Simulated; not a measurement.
# NaWO3: the cost of one run

Program: an electronic-structure code. Level of theory: DFT PBE, scalar-relativistic, plane waves, PAW. These are calculated values, not measurements.

2 further runs of the same task are left out: 1 that didn't finish, 1 set aside as unsound or not needed.

### Step 1. The system as given

Symmetry: Pm-3m, No. 221, cubic system. The conventional cell has a = 3.850 Å, b = 3.850 Å, c = 3.850 Å, α = 90.00°, β = 90.00°, γ = 90.00°. Around Na (site symmetry m-3m) lie 12 O at 2.72 Å. Around W (site symmetry m-3m) lie 6 O at 1.93 Å. Around O (site symmetry 4/mmm) lie 2 W at 1.93 Å and 4 Na at 2.72 Å.

Structure file:

```cif
data_structure
_symmetry_space_group_name_H-M 'Pm-3m'
_symmetry_Int_Tables_number 221
_cell_length_a 3.8500
_cell_length_b 3.8500
_cell_length_c 3.8500
_cell_angle_alpha 90.000
_cell_angle_beta 90.000
_cell_angle_gamma 90.000
_cell_volume 57.07
loop_
_atom_site_label
_atom_site_type_symbol
_atom_site_symmetry_multiplicity
_atom_site_Wyckoff_symbol
_atom_site_fract_x
_atom_site_fract_y
_atom_site_fract_z
_atom_site_occupancy
Na1 Na 1 a 0.00000 0.00000 0.00000 1
W1 W 1 b 0.50000 0.50000 0.50000 1
O1 O 3 c 0.50000 0.50000 0.00000 1
```

Source of the structure: the Crystallography Open Database.

### Step 2. Quick check of gap, pressure and forces

File input.yaml:

```yaml
crystal:
  lattice:
    - [3.85, 0.0, 0.0]
    - [0.0, 3.85, 0.0]
    - [0.0, 0.0, 3.85]
  atoms:
    - { symbol: Na, position: [0.0, 0.0, 0.0] }
    - { symbol: W, position: [0.5, 0.5, 0.5] }
    - { symbol: O, position: [0.5, 0.5, 0.0] }
    - { symbol: O, position: [0.0, 0.5, 0.5] }
    - { symbol: O, position: [0.5, 0.0, 0.5] }
basis:
  ecutwfc: 420
kpoints:
  mp_grid: { grid: [6, 6, 6] }
hamiltonian:
  xc: pbe
scf:
  occupations: { method: gaussian, width: 0.1 }
output:
  forces: true
  stress: true
  eigenvalues: true
```

Run with:

```bash
$ dft run input.yaml --threads 1 --pin off --max-ram 1228MiB --backend cpu --events-out ev --progress --plain --runs-dir out
```

What time and memory should one allow on 1 thread of an x86-64 CPU, shared host?

About 2 s, with a peak of 0.39 GiB.
